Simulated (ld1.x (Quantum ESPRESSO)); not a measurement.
# Pseudopotential generation for curium: ultrasoft, PBE, part 2 of 2

Aim: build the potential from the settings below, then test how well it stands in for the atom: other configurations, scattering, ghost states and the plane-wave cutoff that it needs.

ld1.x (Quantum ESPRESSO) 7.5; PBE, scalar-relativistic. The steps go on from the part before.

**3. Configuration tests**

The input, Cm.test.in:

```
 &input
   title='Cm', zed=96., rel=1, dft='PBE', iswitch=2,
   config='[Rn] 5f7 6d1 7s1.75 7p0.25'
 /
 &test
   file_pseudo='Cm.UPF', nconf=8,
   configts(1)='5f7 6s2 6p6 6d1 7s1.75 7p0.25',
   configts(2)='5f7 6s2 6p6 6d1 7s2 7p0',
   configts(3)='5f7 6s2 6p6 6d1 7s1 7p0',
   configts(4)='5f7 6s2 6p6 6d1 7s0 7p0',
   configts(5)='5f7 6s2 6p6 6d1 7s0 7p2',
   configts(6)='5f7 6s2 6p6 6d1 7s1.5 7p0',
   configts(7)='5f8 6s2 6p6 6d0 7s1 7p0',
   configts(8)='5f7 6s2 6p5 6d1 7s2 7p0'
 /
```

Run with:

```sh
$ ld1.x < Cm.test.in > Cm.test.out
```

Cm.test.out, the pseudopotential blocks, each with the warnings that came before it:

```text
     ---------------------- Testing the pseudopotential ----------------------

     Cm
     scalar relativistic calculation

     atomic number is 96.00   valence charge is 18.00
     dft =PBE   lsd =0 sic =0 latt =0  beta=0.20 tr2=1.0E-14
     mesh =1295 r(mesh) = 100.54967 xmin = -7.00 dx = 0.01250

     n l     nl             e AE (Ry)        e PS (Ry)    De AE-PS (Ry)
     4 3     5F   1( 7.00)       -0.52981       -0.52977       -0.00004
     1 0     6S   1( 2.00)       -4.15023       -4.15020       -0.00003
     2 1     6P   1( 6.00)       -1.93752       -1.93749       -0.00003
     3 2     6D   1( 1.00)       -0.17059       -0.17058       -0.00001
     2 0     7S   1( 1.75)       -0.35181       -0.35180       -0.00000
     3 1     7P   1( 0.25)       -0.09601       -0.09601       -0.00000

     eps = 2.9E-16  iter =  6

     Etot =  -62451.254293 Ry,  -31225.627146 Ha, -849692.601051 eV
     Etotps =  -191.405994 Ry,     -95.702997 Ha,   -2604.211216 eV

     Ekin =      78.749351 Ry,      39.374676 Ha,    1071.439505 eV
     Encl =    -353.080811 Ry,    -176.540405 Ha,   -4803.909158 eV
     Ehrt =     172.905554 Ry,      86.452777 Ha,    2352.499901 eV
     Ecxc =     -19.671561 Ry,      -9.835780 Ha,    -267.645220 eV
     Epseu=     -70.308527 Ry,     -35.154264 Ha,    -956.596244 eV

     ---------------------- End of pseudopotential test ----------------------

     ---------------------- Testing the pseudopotential ----------------------

     Cm
     [...]
     n l     nl             e AE (Ry)        e PS (Ry)    De AE-PS (Ry)
     4 3     5F   1( 7.00)       -0.49976       -0.49928       -0.00048
     1 0     6S   1( 2.00)       -4.11977       -4.11933       -0.00044
     2 1     6P   1( 6.00)       -1.90726       -1.90706       -0.00020
     3 2     6D   1( 1.00)       -0.14747       -0.14726       -0.00021
     2 0     7S   1( 2.00)       -0.33269       -0.33250       -0.00019
     3 1     7P   1( 0.00)       -0.08176       -0.08169       -0.00007

     eps = 2.1E-15  iter = 15

     Etot =  -62451.317564 Ry,  -31225.658782 Ha, -849693.461907 eV
     Etotps =  -191.469287 Ry,     -95.734643 Ha,   -2605.072356 eV
     dEtot_ae =      -0.063272 Ry
     dEtot_ps =      -0.063293 Ry,   Delta E=       0.000021 Ry

     [...]
     ---------------------- End of pseudopotential test ----------------------

     Warning: n=1, l=0 expected 0 nodes, found 1
     Warning: n=4, l=3 expected 0 nodes, found 1
     ---------------------- Testing the pseudopotential ----------------------

     Cm
     [...]
     n l     nl             e AE (Ry)        e PS (Ry)    De AE-PS (Ry)
     4 3     5F   1( 7.00)       -0.97118       -0.97413        0.00295
     1 0     6S   1( 2.00)       -4.59271       -4.59553        0.00282
     2 1     6P   1( 6.00)       -2.37968       -2.38137        0.00169
     3 2     6D   1( 1.00)       -0.57550       -0.57648        0.00099
     2 0     7S   1( 1.00)       -0.72665       -0.72813        0.00148
     3 1     7P   1( 0.00)       -0.40269       -0.40362        0.00093

     eps = 6.4E-15  iter = 14

     Etot =  -62450.792676 Ry,  -31225.396338 Ha, -849686.320443 eV
     Etotps =  -190.943513 Ry,     -95.471757 Ha,   -2597.918843 eV
     dEtot_ae =       0.461616 Ry
     dEtot_ps =       0.462481 Ry,   Delta E=      -0.000865 Ry

     [...]
     ---------------------- End of pseudopotential test ----------------------

     Warning: n=2, l=1 expected 0 nodes, found 1
     ---------------------- Testing the pseudopotential ----------------------

     Cm
     [...]
     n l     nl             e AE (Ry)        e PS (Ry)    De AE-PS (Ry)
     4 3     5F   1( 7.00)       -1.51824       -1.52412        0.00588  !
     1 0     6S   1( 2.00)       -5.14254       -5.14792        0.00537  !
     2 1     6P   1( 6.00)       -2.92535       -2.92832        0.00297
     3 2     6D   1( 1.00)       -1.06752       -1.06765        0.00012
     2 0     7S   1( 0.00)       -1.16813       -1.17106        0.00293
     3 1     7P   1( 0.00)       -0.77348       -0.77598        0.00250

     eps = 6.6E-15  iter = 15

     Etot =  -62449.849555 Ry,  -31224.924777 Ha, -849673.488621 eV
     Etotps =  -189.997563 Ry,     -94.998782 Ha,   -2585.048540 eV
     dEtot_ae =       1.404738 Ry
     dEtot_ps =       1.408431 Ry,   Delta E=      -0.003693 Ry

     [...]
     ---------------------- End of pseudopotential test ----------------------

     ---------------------- Testing the pseudopotential ----------------------

     Cm
     [...]
     n l     nl             e AE (Ry)        e PS (Ry)    De AE-PS (Ry)
     4 3     5F   1( 7.00)       -0.72047       -0.72274        0.00228
     1 0     6S   1( 2.00)       -4.34428       -4.34631        0.00204
     2 1     6P   1( 6.00)       -2.12867       -2.12903        0.00036
     3 2     6D   1( 1.00)       -0.31228       -0.31252        0.00023
     2 0     7S   1( 0.00)       -0.46252       -0.46348        0.00096
     3 1     7P   1( 2.00)       -0.17553       -0.17587        0.00034

     eps = 3.7E-15  iter = 13

     Etot =  -62450.778151 Ry,  -31225.389076 Ha, -849686.122817 eV
     Etotps =  -190.928987 Ry,     -95.464493 Ha,   -2597.721203 eV
     dEtot_ae =       0.476141 Ry
     dEtot_ps =       0.477007 Ry,   Delta E=      -0.000866 Ry

     [...]
     ---------------------- End of pseudopotential test ----------------------

     ---------------------- Testing the pseudopotential ----------------------

     Cm
     [...]
     n l     nl             e AE (Ry)        e PS (Ry)    De AE-PS (Ry)
     4 3     5F   1( 7.00)       -0.72443       -0.72558        0.00114
     1 0     6S   1( 2.00)       -4.34502       -4.34613        0.00112
     2 1     6P   1( 6.00)       -2.13261       -2.13329        0.00068
     3 2     6D   1( 1.00)       -0.35216       -0.35265        0.00049
     2 0     7S   1( 1.50)       -0.52300       -0.52354        0.00054
     3 1     7P   1( 0.00)       -0.23465       -0.23494        0.00028

     eps = 6.1E-15  iter = 16

     Etot =  -62451.104406 Ry,  -31225.552203 Ha, -849690.561736 eV
     Etotps =  -191.255925 Ry,     -95.627963 Ha,   -2602.169428 eV
     dEtot_ae =       0.149887 Ry
     dEtot_ps =       0.150069 Ry,   Delta E=      -0.000182 Ry

     [...]
     ---------------------- End of pseudopotential test ----------------------

     ---------------------- Testing the pseudopotential ----------------------

     Cm
     [...]
     n l     nl             e AE (Ry)        e PS (Ry)    De AE-PS (Ry)
     4 3     5F   1( 8.00)       -0.69560       -0.69338       -0.00222
     1 0     6S   1( 2.00)       -4.34306       -4.33488       -0.00818  !
     2 1     6P   1( 6.00)       -2.18732       -2.18814        0.00082
     3 2     6D   1( 0.00)       -0.48807       -0.48945        0.00138
     2 0     7S   1( 1.00)       -0.67175       -0.67154       -0.00021
     3 1     7P   1( 0.00)       -0.37457       -0.37461        0.00004

     eps = 5.0E-15  iter = 18

     Etot =  -62451.096176 Ry,  -31225.548088 Ha, -849690.449768 eV
     Etotps =  -191.242581 Ry,     -95.621291 Ha,   -2601.987870 eV
     dEtot_ae =       0.158116 Ry
     dEtot_ps =       0.163413 Ry,   Delta E=      -0.005297 Ry

     [...]
     ---------------------- End of pseudopotential test ----------------------

     ---------------------- Testing the pseudopotential ----------------------

     Cm
     [...]
     n l     nl             e AE (Ry)        e PS (Ry)    De AE-PS (Ry)
     4 3     5F   1( 7.00)       -1.25214       -1.25825        0.00611  !
     1 0     6S   1( 2.00)       -4.87104       -4.87078       -0.00026
     2 1     6P   1( 5.00)       -2.61858       -2.62630        0.00771  !
     3 2     6D   1( 1.00)       -0.71688       -0.72038        0.00351
     2 0     7S   1( 2.00)       -0.81849       -0.81994        0.00145
     3 1     7P   1( 0.00)       -0.45154       -0.45323        0.00169

     eps = 2.5E-15  iter = 21

     Etot =  -62449.069238 Ry,  -31224.534619 Ha, -849662.871872 eV
     Etotps =  -189.213230 Ry,     -94.606615 Ha,   -2574.377141 eV
     dEtot_ae =       2.185054 Ry
     dEtot_ps =       2.192764 Ry,   Delta E=      -0.007710 Ry

     [...]
     ---------------------- End of pseudopotential test ----------------------
```

Excitation and ionisation energies from 5f7 6s2 6p6 6d1 7s1.75 7p0.25, with the error of the potential. A star marks tests that logged a warning.

```tsv
valence configuration	charge	ΔE all-electron (eV)	error AE − PS (meV)
5f7 6s2 6p6 6d1 7s2 7p0	0	-0.861	+0.3
5f7 6s2 6p6 6d1 7s1 7p0 *	+1	6.281	-12
5f7 6s2 6p6 6d1 7s0 7p0 *	+2	19.112	-50
5f7 6s2 6p6 6d1 7s0 7p2	0	6.478	-12
5f7 6s2 6p6 6d1 7s1.5 7p0	+0.5	2.039	-2.5
5f8 6s2 6p6 6d0 7s1 7p0	+1	2.151	-72
5f7 6s2 6p5 6d1 7s2 7p0	+1	29.729	-105
```

**4. Logarithmic derivatives**

Taken from the files of the generation run. The phase is arctan(r·u′/u) with u = r·R, unwrapped, with energies in Ry. A pole is an energy at which the radial function vanishes at the test radius. The pseudo phase is shifted by a multiple of π to meet the all-electron one at the reference energy. Levels narrower than the energy grid can be missing from the poles. The last column is the largest difference on the grid between −1 and +1 Ry.

```tsv
channel	radius (bohr)	reference (Ry)	poles AE	poles PS	window around the reference with phases within 0.05 rad (Ry)	largest difference near zero (rad)
s	4.67	-0.35	-4.15, -0.03, 2.54	-4.15, -0.03, 2.53	below 4.1	0.000
p	4.67	-0.10	-1.92, 0.68, 3.57	-1.92, 0.68, 3.42	below 1.7	0.001
d	4.67	-0.17	-0.04, 1.88	-0.03, 1.99	below 0.2	0.850
f	4.67	-0.53	-0.53, 1.39, 3.81	-0.53, 1.40, 3.94	below 2.2	0.001
```

Phases (rad) along the scan:

| E (Ry) | d AE | d PS | p AE | p PS |
| --- | --- | --- | --- | --- |
| -6.00 | 1.483 | 1.483 | 1.481 | 1.481 |
| -5.48 | 1.479 | 1.479 | 1.477 | 1.477 |
| -4.96 | 1.474 | 1.474 | 1.472 | 1.472 |
| -4.44 | 1.468 | 1.469 | 1.466 | 1.466 |
| -3.92 | 1.462 | 1.462 | 1.458 | 1.458 |
| -3.40 | 1.453 | 1.454 | 1.449 | 1.449 |
| -2.88 | 1.443 | 1.444 | 1.438 | 1.438 |
| -2.36 | 1.429 | 1.431 | 1.421 | 1.421 |
| -1.84 | 1.409 | 1.412 | -1.733 | -1.733 |
| -1.32 | 1.377 | 1.381 | -1.779 | -1.779 |
| -0.80 | 1.309 | 1.318 | -1.863 | -1.863 |
| -0.28 | 0.636 | 0.673 | -2.254 | -2.254 |
| 0.24 | -1.819 | -1.767 | -4.449 | -4.449 |
| 0.76 | -3.126 | -2.276 | -4.737 | -4.738 |
| 1.28 | -4.533 | -4.387 | -4.885 | -4.889 |
| 1.80 | -4.696 | -4.667 | -5.421 | -5.507 |
| 2.32 | -4.788 | -4.781 | -7.538 | -7.576 |
| 2.84 | -4.933 | -4.933 | -7.759 | -7.774 |
| 3.36 | -6.376 | -5.997 | -7.833 | -7.847 |
| 3.88 | -7.660 | -7.580 | -7.883 | -7.903 |
| 4.40 | -7.784 | -7.740 | -7.938 | -7.984 |
| 4.92 | -7.838 | -7.801 | -8.044 | -8.324 |

**5. Plane-wave convergence, by spherical Bessel functions**

A separate test, outside the generator: the pseudo-atom's Hamiltonian at the reference potential is diagonalised in spherical Bessel functions j_l(qr) that vanish at 20 bohr, with q² up to the cutoff.

All-electron valence levels (Ry): 6s -4.1502, 7s -0.3518, 6p -1.9375, 7p -0.0960, 6d -0.1706, 5f -0.5298. The lowest levels of each channel (Ry) by cutoff; the last column sums, over occupied levels, occupation times the distance from the level at 400 Ry. A positive value at high cutoff is not a bound level.

| cutoff (Ry) | s #1 | s #2 | p #1 | p #2 | d #1 | f #1 | Σ f·Δε (mRy) |
| --- | --- | --- | --- | --- | --- | --- | --- |
| 8 | -4.1281 | -0.3174 | -1.9352 | -0.0754 | -0.1705 | 0.0828 | 4412.5 |
| 15 | -4.1497 | -0.3475 | -1.9374 | -0.0955 | -0.1706 | 0.0827 | 4297.7 |
| 25 | -4.1502 | -0.3517 | -1.9375 | -0.0959 | -0.1706 | 0.0826 | 4287.6 |
| 40 | -4.1502 | -0.3518 | -1.9375 | -0.0959 | -0.1706 | -0.2605 | 1885.7 |
| 60 | -4.1502 | -0.3518 | -1.9375 | -0.0959 | -0.1706 | -0.5220 | 55.0 |
| 90 | -4.1502 | -0.3518 | -1.9375 | -0.0960 | -0.1706 | -0.5288 | 7.9 |
| 120 | -4.1502 | -0.3518 | -1.9375 | -0.0960 | -0.1706 | -0.5297 | 1.3 |
| 140 | -4.1502 | -0.3518 | -1.9375 | -0.0960 | -0.1706 | -0.5298 | 0.9 |
| 180 | -4.1502 | -0.3518 | -1.9375 | -0.0960 | -0.1706 | -0.5299 | 0.3 |
| 400 | -4.1502 | -0.3518 | -1.9375 | -0.0960 | -0.1706 | -0.5299 | 0.0 |

The sum stays within 10 mRy from 90 Ry and within 1 mRy from 140 Ry. The sum leaves out empty levels, which can need more. Ghost test: no level below the all-electron spectrum of its channel (s, p, d, f tested).

**6. Summary of results**

What follows sums up all 2 parts.

| quantity | value |
| --- | --- |
| cutoffs for 10 and 1 mRy, occupied levels | 90 Ry and 140 Ry |
| bound ghosts | none found |
| largest test error (AE − PS) | -105 meV, for 5f7 6s2 6p5 6d1 7s2 7p0 |
| largest phase difference near zero energy, channels read | 0.850 rad |
| lowest eigenvalue of the overlap (Bessel basis) | 0.071 (p) |
| density cutoff estimated by the generator | 415 Ry |

What this shows: By total energies transferability is poor: the largest error is 105 meV on 29.7 eV, for 5f7 6s2 6p5 6d1 7s2 7p0. The potential is hard: the looser tolerance needs 90 Ry. The slowest occupied level is 5f: taken alone it needs 100 Ry to come within 1 mRy, against 18 Ry for 7s. It is free of bound ghosts as far as tested. Near zero energy the largest phase difference among the channels read is 0.85 rad, in the d channel. All of this concerns the isolated atom, not yet a solid.

The calculation behind this took 3.3 s of wall time on one thread of Arm Neoverse V1. The machine was shared, so the time is rough.
